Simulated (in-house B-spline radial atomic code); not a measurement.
# Cn⁵⁺: excited configurations

Wanted: excitation energies of Cn⁵⁺ as differences of total energies (ΔSCF).

Program: in-house B-spline radial atomic code version 1. Level of theory: Dirac-Hartree-Fock, average of configuration, Fermi nucleus, basis-set limit. These are calculated values, not measurements, unless marked.

## Step 1: What is computed

| Item | Value |
| --- | --- |
| element | copernicium (Z = 112) |
| charge | +5 |
| electrons | 107 |
| configuration | [Rn] 5f14 6d5 7s2 |
| Hamiltonian | Dirac-Coulomb |
| nucleus | Fermi, rms radius 6.072 fm |

Outer shells as boxes (Hund's rule):

[Rn] 5f14 6d5 7s2
```
[Rn] core
5f [↑↓][↑↓][↑↓][↑↓][↑↓][↑↓][↑↓]
6d [↑ ][↑ ][↑ ][↑ ][↑ ]
7s [↑↓]
```

The boxes draw the filling by Hund's rule, which heavy ions in jj coupling don't follow; these runs average over all states of the configuration.

The configuration is taken from the isoelectronic series, and need not be the lowest at this charge.

Settings, as recorded:

```ini
Z = 112
electrons = 107.0
configuration = [Rn] 5f14 6d5 7s2
hamiltonian = dirac
method = hf
spin_polarised = False
nucleus = fermi
rms_radius = 6.071585889341805
mass_number = 285
atomic_mass = 285.177227
speed_of_light = 137.035999084
```

This reference run was done before. Its total energy is -47321.650812 hartree, and its levels are (the highest eight at most):

```
orbital  occupation  energy (eV)  <r> (bohr)
  6s1/2           2      -222.99      0.9306
  6p1/2           2      -179.02      0.9889
  5f5/2           6      -159.87      0.6978
  5f7/2           8      -153.32      0.7138
  6p3/2           4      -130.37       1.197
  6d3/2           2      -78.501       1.442
  6d5/2           3      -74.474       1.515
  7s1/2           2      -66.077       1.997
```

## Step 2: Configuration [Xe] 4f14 5d9 5f14 6s2 6p6 6d5 7s2 9d1

Settings: those of step 1 with these lines changed.

```diff
@@ -2,3 +2,3 @@
 electrons = 107.0
-configuration = [Rn] 5f14 6d5 7s2
+configuration = [Xe] 4f14 5d9 5f14 6s2 6p6 6d5 7s2 9d1
 hamiltonian = dirac
```

Main fields of the result record, rounded:

```text
{
  "status": "converged",
  "iterations": 10,
  "energy [hartree]": {"total": -47308.6995022, "kinetic": 67441.026877, "nuclear": -130610.307428, "coulomb": 16529.6550439, "exact_exchange": -669.073995338},
  "breit [hartree]": {"gaunt": 88.68328, "retardation": -8.969002, "frequency_dependence": -2.55119},
  "qed [hartree]": {"uehling": -30.98359, "wichmann_kroll": 1.957702},
  "recoil [hartree]": 0.04392609,
  "orbitals [hartree, bohr; first row names the columns]": [
    ["name", "occ", "eps", "<r>"],
    ["1s1/2", 2.0, -7074.4769, 0.009823],
    ["2s1/2", 2.0, -1448.5311, 0.040266],
    ["2p1/2", 2.0, -1409.3776, 0.031272],
    ["2p3/2", 4.0, -1010.7523, 0.044628],
    ["3s1/2", 2.0, -394.41629, 0.10673],
    ["3p1/2", 2.0, -375.58665, 0.098725],
    ["3p3/2", 4.0, -278.58645, 0.12244],
    ["3d3/2", 4.0, -249.4874, 0.1045],
    ["3d5/2", 6.0, -232.99724, 0.11095],
    ["4s1/2", 2.0, -117.00121, 0.22921],
    ["4p1/2", 2.0, -107.7864, 0.22481],
    ["4p3/2", 4.0, -79.921078, 0.26725],
    ["4d3/2", 4.0, -65.619431, 0.25909],
    ["4d5/2", 6.0, -61.094146, 0.27054],
    ["5s1/2", 2.0, -33.501994, 0.45568],
    ["5p1/2", 2.0, -29.301726, 0.46346],
    ["5p3/2", 4.0, -21.364594, 0.54525],
    ["4f5/2", 6.0, -42.375312, 0.2496],
    ["4f7/2", 8.0, -41.061039, 0.2549],
    ["5d3/2", 3.6, -15.245354, 0.57634],
    ["5d5/2", 5.4, -14.09234, 0.60067],
    ["5f5/2", 6.0, -6.6377506, 0.68807],
    ["5f7/2", 8.0, -6.3898582, 0.70309],
    ["6s1/2", 2.0, -8.8615583, 0.92019],
    ["6p1/2", 2.0, -7.2176331, 0.97502],
    ["6p3/2", 4.0, -5.3534802, 1.1724],
    ["6d3/2", 2.0, -3.3707428, 1.3886],
    ["6d5/2", 3.0, -3.2035917, 1.455],
    ["7s1/2", 2.0, -2.7868579, 1.9176],
    ["9d3/2", 0.4, -0.52513529, 8.1896],
    ["9d5/2", 0.6, -0.5159614, 8.3429]
  ],
  "sum_r [bohr^k]": {"-1": 1167.054, "1": 57.32894, "2": 122.4959},
  "energy_minus_base [hartree]": 12.9513096
}
```

It took 2.4 s on 1 thread, shared host.

energy_minus_base is the energy less that of the reference run.

Radial density 4πr²n(r) and radial functions P(r) = rR(r):

```
r (bohr)      4πr²n    5d5/2    6d5/2    9d5/2
 0.00178      123.2   0.0002   0.0001   0.0000
 0.00296      172.0   0.0009   0.0004   0.0001
 0.00494      202.7   0.0038   0.0015   0.0003
 0.00824      191.3   0.0146   0.0059   0.0012
  0.0137      169.5   0.0519   0.0209   0.0044
  0.0229      208.3   0.1634   0.0657   0.0138
  0.0381      215.6   0.4042   0.1620   0.0339
  0.0636      196.8   0.6508   0.2587   0.0541
   0.106      215.6   0.2888   0.1065   0.0219
   0.177      168.3  -0.7676  -0.3109  -0.0652
   0.294      120.3  -0.3066  -0.0640  -0.0109
   0.490      73.88   1.4219   0.5202   0.1056
   0.817      37.60   0.9698  -0.3218  -0.0865
    1.36      12.41   0.1284  -0.9815  -0.1159
    2.27      2.103   0.0026  -0.4193   0.2402
    3.78    0.04962   0.0000  -0.0339  -0.1206
    6.31  0.0006147   0.0000  -0.0002  -0.0079
    10.5     0.1349   0.0000   0.0004   0.3735
    17.5  0.0001460   0.0000   0.0000   0.0128
    29.2  1.332e-11   0.0000   0.0000   0.0000
```

Clear maxima of the radial density (full grid of the record): 0.0049, 0.029, 0.082, 0.23, 4.9, 8.1 bohr.

## Step 3: [Xe] 4f14 5d10 5f14 6s2 6p5 6d5 7s2 10p1

Settings: those of step 2 with these lines changed.

```diff
@@ -2,3 +2,3 @@
 electrons = 107.0
-configuration = [Xe] 4f14 5d9 5f14 6s2 6p6 6d5 7s2 9d1
+configuration = [Xe] 4f14 5d10 5f14 6s2 6p5 6d5 7s2 10p1
 hamiltonian = dirac
```

Main fields:

```text
{
  "status": "converged",
  "iterations": 10,
  "energy [hartree]": {"total": -47316.7878108, "kinetic": 67445.5996918, "nuclear": -130653.45254, "coulomb": 16561.6805075, "exact_exchange": -670.615470704},
  "breit [hartree]": {"gaunt": 88.68579, "retardation": -8.969951, "frequency_dependence": -2.550026},
  "qed [hartree]": {"uehling": -30.98106, "wichmann_kroll": 1.957525},
  "recoil [hartree]": 0.04391556,
  "orbitals [hartree, bohr; first row names the columns]": [
    ["name", "occ", "eps", "<r>"],
    ["1s1/2", 2.0, -7074.0631, 0.009823],
    ["2s1/2", 2.0, -1448.0919, 0.040266],
    ["2p1/2", 2.0, -1408.9392, 0.031272],
    ["2p3/2", 4.0, -1010.3142, 0.044629],
    ["3s1/2", 2.0, -394.00975, 0.10674],
    ["3p1/2", 2.0, -375.17551, 0.09873],
    ["3p3/2", 4.0, -278.18507, 0.12245],
    ["3d3/2", 4.0, -249.08192, 0.1045],
    ["3d5/2", 6.0, -232.5943, 0.11095],
    ["4s1/2", 2.0, -116.62876, 0.22924],
    ["4p1/2", 2.0, -107.41433, 0.22484],
    ["4p3/2", 4.0, -79.555091, 0.26732],
    ["4d3/2", 4.0, -65.261564, 0.2589],
    ["4d5/2", 6.0, -60.738339, 0.27033],
    ["5s1/2", 2.0, -33.217526, 0.45655],
    ["5p1/2", 2.0, -29.038278, 0.46485],
    ["5p3/2", 4.0, -21.149789, 0.5475],
    ["4f5/2", 6.0, -42.008868, 0.24972],
    ["4f7/2", 8.0, -40.695419, 0.25503],
    ["5d3/2", 4.0, -14.996819, 0.57906],
    ["5d5/2", 6.0, -13.854733, 0.60402],
    ["5f5/2", 6.0, -6.4619784, 0.69463],
    ["5f7/2", 8.0, -6.2220424, 0.71025],
    ["6s1/2", 2.0, -8.6956592, 0.92479],
    ["6p1/2", 1.6667, -7.1106691, 0.98192],
    ["6p3/2", 3.3333, -5.2985461, 1.1818],
    ["6d3/2", 2.0, -3.3313161, 1.4068],
    ["6d5/2", 3.0, -3.1670137, 1.4735],
    ["7s1/2", 2.0, -2.7850879, 1.9304],
    ["10p1/2", 0.33333, -0.48374383, 9.2295],
    ["10p3/2", 0.66667, -0.44942433, 9.94]
  ],
  "sum_r [bohr^k]": {"-1": 1167.439, "1": 58.54588, "2": 150.5548},
  "energy_minus_base [hartree]": 4.86300098
}
```

Wall time 2.4 s (1 thread, shared host).

## Step 4: Configuration [Rn] 5f14 6d4 7s2 10f1

Settings: those of step 3 with these lines changed.

```diff
@@ -2,3 +2,3 @@
 electrons = 107.0
-configuration = [Xe] 4f14 5d10 5f14 6s2 6p5 6d5 7s2 10p1
+configuration = [Rn] 5f14 6d4 7s2 10f1
 hamiltonian = dirac
```

Main fields:

```text
{
  "status": "converged",
  "iterations": 10,
  "energy [hartree]": {"total": -47319.176804, "kinetic": 67450.4859255, "nuclear": -130668.921785, "coulomb": 16570.689995, "exact_exchange": -671.430939408},
  "breit [hartree]": {"gaunt": 88.69936, "retardation": -8.971608, "frequency_dependence": -2.550877},
  "qed [hartree]": {"uehling": -30.98184, "wichmann_kroll": 1.957593},
  "recoil [hartree]": 0.04390577,
  "orbitals [hartree, bohr; first row names the columns]": [
    ["name", "occ", "eps", "<r>"],
    ["1s1/2", 2.0, -7073.9377, 0.009823],
    ["2s1/2", 2.0, -1447.9924, 0.040267],
    ["2p1/2", 2.0, -1408.8368, 0.031272],
    ["2p3/2", 4.0, -1010.2174, 0.044629],
    ["3s1/2", 2.0, -393.92014, 0.10674],
    ["3p1/2", 2.0, -375.08692, 0.09873],
    ["3p3/2", 4.0, -278.09621, 0.12245],
    ["3d3/2", 4.0, -248.99117, 0.1045],
    ["3d5/2", 6.0, -232.5037, 0.11096],
    ["4s1/2", 2.0, -116.54101, 0.22924],
    ["4p1/2", 2.0, -107.32763, 0.22483],
    ["4p3/2", 4.0, -79.468394, 0.26731],
    ["4d3/2", 4.0, -65.171526, 0.25891],
    ["4d5/2", 6.0, -60.6482, 0.27033],
    ["5s1/2", 2.0, -33.134657, 0.45653],
    ["5p1/2", 2.0, -28.956264, 0.46454],
    ["5p3/2", 4.0, -21.069005, 0.54701],
    ["4f5/2", 6.0, -41.91921, 0.24973],
    ["4f7/2", 8.0, -40.605588, 0.25504],
    ["5d3/2", 4.0, -14.913936, 0.57974],
    ["5d5/2", 6.0, -13.770578, 0.60468],
    ["6s1/2", 2.0, -8.693378, 0.92754],
    ["6p1/2", 2.0, -7.0629044, 0.98415],
    ["6p3/2", 4.0, -5.2495881, 1.187],
    ["5f5/2", 6.0, -6.3871685, 0.69632],
    ["5f7/2", 8.0, -6.1461328, 0.71217],
    ["6d3/2", 1.6, -3.3329227, 1.414],
    ["6d5/2", 2.4, -3.1775756, 1.4809],
    ["7s1/2", 2.0, -2.7961798, 1.9412],
    ["10f5/2", 0.42857, -0.29158856, 14.484],
    ["10f7/2", 0.57143, -0.29062194, 14.539]
  ],
  "sum_r [bohr^k]": {"-1": 1167.577, "1": 63.13799, "2": 281.793},
  "energy_minus_base [hartree]": 2.4740078
}
```

It took 2.3 s on 1 thread, shared host.

## Step 5: Configuration [Xe] 4f14 5d9 5f14 6s2 6p6 6d5 7s2 8s1

Settings: those of step 4 with these lines changed.

```diff
@@ -2,3 +2,3 @@
 electrons = 107.0
-configuration = [Rn] 5f14 6d4 7s2 10f1
+configuration = [Xe] 4f14 5d9 5f14 6s2 6p6 6d5 7s2 8s1
 hamiltonian = dirac
```

Main fields:

```text
{
  "status": "converged",
  "iterations": 10,
  "energy [hartree]": {"total": -47309.4438009, "kinetic": 67442.2835157, "nuclear": -130628.541661, "coulomb": 16545.9253514, "exact_exchange": -669.111007516},
  "breit [hartree]": {"gaunt": 88.68429, "retardation": -8.969107, "frequency_dependence": -2.551127},
  "qed [hartree]": {"uehling": -30.98432, "wichmann_kroll": 1.957743},
  "recoil [hartree]": 0.04392673,
  "orbitals [hartree, bohr; first row names the columns]": [
    ["name", "occ", "eps", "<r>"],
    ["1s1/2", 2.0, -7074.3194, 0.009823],
    ["2s1/2", 2.0, -1448.376, 0.040266],
    ["2p1/2", 2.0, -1409.2217, 0.031272],
    ["2p3/2", 4.0, -1010.5968, 0.044628],
    ["3s1/2", 2.0, -394.26188, 0.10673],
    ["3p1/2", 2.0, -375.43176, 0.098725],
    ["3p3/2", 4.0, -278.43164, 0.12244],
    ["3d3/2", 4.0, -249.33249, 0.1045],
    ["3d5/2", 6.0, -232.84234, 0.11095],
    ["4s1/2", 2.0, -116.84719, 0.22921],
    ["4p1/2", 2.0, -107.63182, 0.22481],
    ["4p3/2", 4.0, -79.766662, 0.26725],
    ["4d3/2", 4.0, -65.464826, 0.25909],
    ["4d5/2", 6.0, -60.939568, 0.27054],
    ["5s1/2", 2.0, -33.348961, 0.45567],
    ["5p1/2", 2.0, -29.14783, 0.46347],
    ["5p3/2", 4.0, -21.211214, 0.54528],
    ["4f5/2", 6.0, -42.220711, 0.2496],
    ["4f7/2", 8.0, -40.906442, 0.2549],
    ["5d3/2", 3.6, -15.091869, 0.57637],
    ["5d5/2", 5.4, -13.93899, 0.60071],
    ["5f5/2", 6.0, -6.484859, 0.68818],
    ["5f7/2", 8.0, -6.2370339, 0.70322],
    ["6s1/2", 2.0, -8.7120062, 0.92011],
    ["6p1/2", 2.0, -7.0666212, 0.97535],
    ["6p3/2", 4.0, -5.204689, 1.1734],
    ["6d3/2", 2.0, -3.223837, 1.3912],
    ["6d5/2", 3.0, -3.0575653, 1.458],
    ["7s1/2", 2.0, -2.6534881, 1.9205],
    ["8s1/2", 1.0, -1.2643659, 3.6918]
  ],
  "sum_r [bohr^k]": {"-1": 1167.217, "1": 52.76593, "2": 61.13442},
  "energy_minus_base [hartree]": 12.2070109
}
```

Run time: 2.1 s. Hardware: 1 thread, shared host.

## Step 6: [Xe] 4f14 5d9 5f14 6s2 6p6 6d5 7s2 7g1

Settings: those of step 5 with these lines changed.

```diff
@@ -2,3 +2,3 @@
 electrons = 107.0
-configuration = [Xe] 4f14 5d9 5f14 6s2 6p6 6d5 7s2 8s1
+configuration = [Xe] 4f14 5d9 5f14 6s2 6p6 6d5 7s2 7g1
 hamiltonian = dirac
```

Main fields:

```text
{
  "status": "converged",
  "iterations": 10,
  "energy [hartree]": {"total": -47308.5653965, "kinetic": 67440.8890341, "nuclear": -130609.171581, "coulomb": 16528.7864799, "exact_exchange": -669.069329728},
  "breit [hartree]": {"gaunt": 88.68299, "retardation": -8.968953, "frequency_dependence": -2.551189},
  "qed [hartree]": {"uehling": -30.9836, "wichmann_kroll": 1.957702},
  "recoil [hartree]": 0.04392584,
  "orbitals [hartree, bohr; first row names the columns]": [
    ["name", "occ", "eps", "<r>"],
    ["1s1/2", 2.0, -7074.4871, 0.009823],
    ["2s1/2", 2.0, -1448.5412, 0.040266],
    ["2p1/2", 2.0, -1409.3878, 0.031272],
    ["2p3/2", 4.0, -1010.7623, 0.044628],
    ["3s1/2", 2.0, -394.4257, 0.10673],
    ["3p1/2", 2.0, -375.59613, 0.098725],
    ["3p3/2", 4.0, -278.59574, 0.12244],
    ["3d3/2", 4.0, -249.49682, 0.1045],
    ["3d5/2", 6.0, -233.0066, 0.11095],
    ["4s1/2", 2.0, -117.00983, 0.22921],
    ["4p1/2", 2.0, -107.79504, 0.22481],
    ["4p3/2", 4.0, -79.92953, 0.26725],
    ["4d3/2", 4.0, -65.627892, 0.25909],
    ["4d5/2", 6.0, -61.102552, 0.27054],
    ["5s1/2", 2.0, -33.509583, 0.45567],
    ["5p1/2", 2.0, -29.309283, 0.46346],
    ["5p3/2", 4.0, -21.371966, 0.54524],
    ["4f5/2", 6.0, -42.383876, 0.2496],
    ["4f7/2", 8.0, -41.069579, 0.2549],
    ["5d3/2", 3.6, -15.252663, 0.57633],
    ["5d5/2", 5.4, -14.099592, 0.60067],
    ["5f5/2", 6.0, -6.6450474, 0.68805],
    ["5f7/2", 8.0, -6.3971356, 0.70306],
    ["6s1/2", 2.0, -8.8678746, 0.92016],
    ["6p1/2", 2.0, -7.2237887, 0.97502],
    ["6p3/2", 4.0, -5.3594768, 1.1725],
    ["6d3/2", 2.0, -3.3770114, 1.3892],
    ["6d5/2", 3.0, -3.2099448, 1.4557],
    ["7s1/2", 2.0, -2.7938523, 1.9184],
    ["7g7/2", 0.44444, -0.38526775, 9.7337],
    ["7g9/2", 0.55556, -0.38578249, 9.7151]
  ],
  "sum_r [bohr^k]": {"-1": 1167.044, "1": 58.77583, "2": 155.635},
  "energy_minus_base [hartree]": 13.0854153
}
```

Wall time 2.3 s (1 thread, shared host).

## Step 7: Configuration [Rn] 5f14 6d5 6g1 7s1

Settings: those of step 6 with these lines changed.

```diff
@@ -2,3 +2,3 @@
 electrons = 107.0
-configuration = [Xe] 4f14 5d9 5f14 6s2 6p6 6d5 7s2 7g1
+configuration = [Rn] 5f14 6d5 6g1 7s1
 hamiltonian = dirac
```

Main fields:

```text
{
  "status": "converged",
  "iterations": 10,
  "energy [hartree]": {"total": -47319.7507958, "kinetic": 67448.8585282, "nuclear": -130689.600803, "coulomb": 16592.4204228, "exact_exchange": -671.428944024},
  "breit [hartree]": {"gaunt": 88.69666, "retardation": -8.971452, "frequency_dependence": -2.551022},
  "qed [hartree]": {"uehling": -30.97877, "wichmann_kroll": 1.957417},
  "recoil [hartree]": 0.04390635,
  "orbitals [hartree, bohr; first row names the columns]": [
    ["name", "occ", "eps", "<r>"],
    ["1s1/2", 2.0, -7073.7299, 0.009823],
    ["2s1/2", 2.0, -1447.7745, 0.040267],
    ["2p1/2", 2.0, -1408.6219, 0.031272],
    ["2p3/2", 4.0, -1010.0009, 0.044629],
    ["3s1/2", 2.0, -393.70427, 0.10674],
    ["3p1/2", 2.0, -374.87245, 0.09873],
    ["3p3/2", 4.0, -277.88254, 0.12245],
    ["3d3/2", 4.0, -248.7773, 0.1045],
    ["3d5/2", 6.0, -232.29003, 0.11096],
    ["4s1/2", 2.0, -116.32717, 0.22924],
    ["4p1/2", 2.0, -107.1162, 0.22483],
    ["4p3/2", 4.0, -79.256759, 0.26731],
    ["4d3/2", 4.0, -64.961399, 0.25891],
    ["4d5/2", 6.0, -60.438018, 0.27033],
    ["5s1/2", 2.0, -32.922368, 0.4566],
    ["5p1/2", 2.0, -28.748441, 0.46452],
    ["5p3/2", 4.0, -20.859813, 0.54694],
    ["4f5/2", 6.0, -41.708218, 0.24973],
    ["4f7/2", 8.0, -40.394604, 0.25504],
    ["5d3/2", 4.0, -14.707007, 0.57971],
    ["5d5/2", 6.0, -13.563335, 0.60468],
    ["6s1/2", 2.0, -8.4869866, 0.93187],
    ["6p1/2", 2.0, -6.8769593, 0.98726],
    ["6p3/2", 4.0, -5.0783581, 1.19],
    ["5f5/2", 6.0, -6.1811661, 0.69736],
    ["5f7/2", 8.0, -5.9400589, 0.71331],
    ["6d3/2", 2.0, -3.1603113, 1.4247],
    ["6d5/2", 3.0, -3.006701, 1.4937],
    ["6g7/2", 0.44444, -0.51605319, 6.8731],
    ["6g9/2", 0.55556, -0.51668278, 6.8578],
    ["7s1/2", 1.0, -2.6816586, 1.9573]
  ],
  "sum_r [bohr^k]": {"-1": 1167.762, "1": 55.11762, "2": 97.86234},
  "energy_minus_base [hartree]": 1.90001605
}
```

Run time: 2.3 s. Hardware: 1 thread, shared host.

## Step 8: All configurations in order

| net move | configuration | energy above the reference (eV) | largest <r> (bohr) |
| --- | --- | --- | --- |
| 7s → 6g | [Rn] 5f14 6d5 6g1 7s1 | 51.702 | 6.87 |
| 6d → 10f | [Rn] 5f14 6d4 7s2 10f1 | 67.321 | 14.5 |
| 6p → 10p | [Xe] 4f14 5d10 5f14 6s2 6p5 6d5 7s2 10p1 | 132.33 | 9.94 |
| 5d → 8s | [Xe] 4f14 5d9 5f14 6s2 6p6 6d5 7s2 8s1 | 332.17 | 3.69 |
| 5d → 9d | [Xe] 4f14 5d9 5f14 6s2 6p6 6d5 7s2 9d1 | 352.42 | 8.34 |
| 5d → 7g | [Xe] 4f14 5d9 5f14 6s2 6p6 6d5 7s2 7g1 | 356.07 | 9.73 |

Quantum defects of the promoted electron, δ = n − ζ/√(−2ε) with ζ = 6 and ε its orbital energy in hartree:

| promotion | δ |
| --- | --- |
| 6d → 10f | 2.136 |
| 6p → 10p | 3.750 |
| 5d → 8s | 4.227 |
| 5d → 9d | 3.114 |

What this shows: The lowest of them is 7s → 6g at 51.702 eV and the highest 5d → 7g at 356.07 eV. Koopmans' estimate of the ionisation threshold is 66.077 eV; 4 configurations exceed it by over 2 % and could autoionise. Two partly filled shells share a symmetry and can mix in the average, which may lower the energy, for: 6p → 10p; 5d → 8s; 5d → 9d; 5d → 7g. These are averages over configurations, without correlation, not spectroscopic levels.
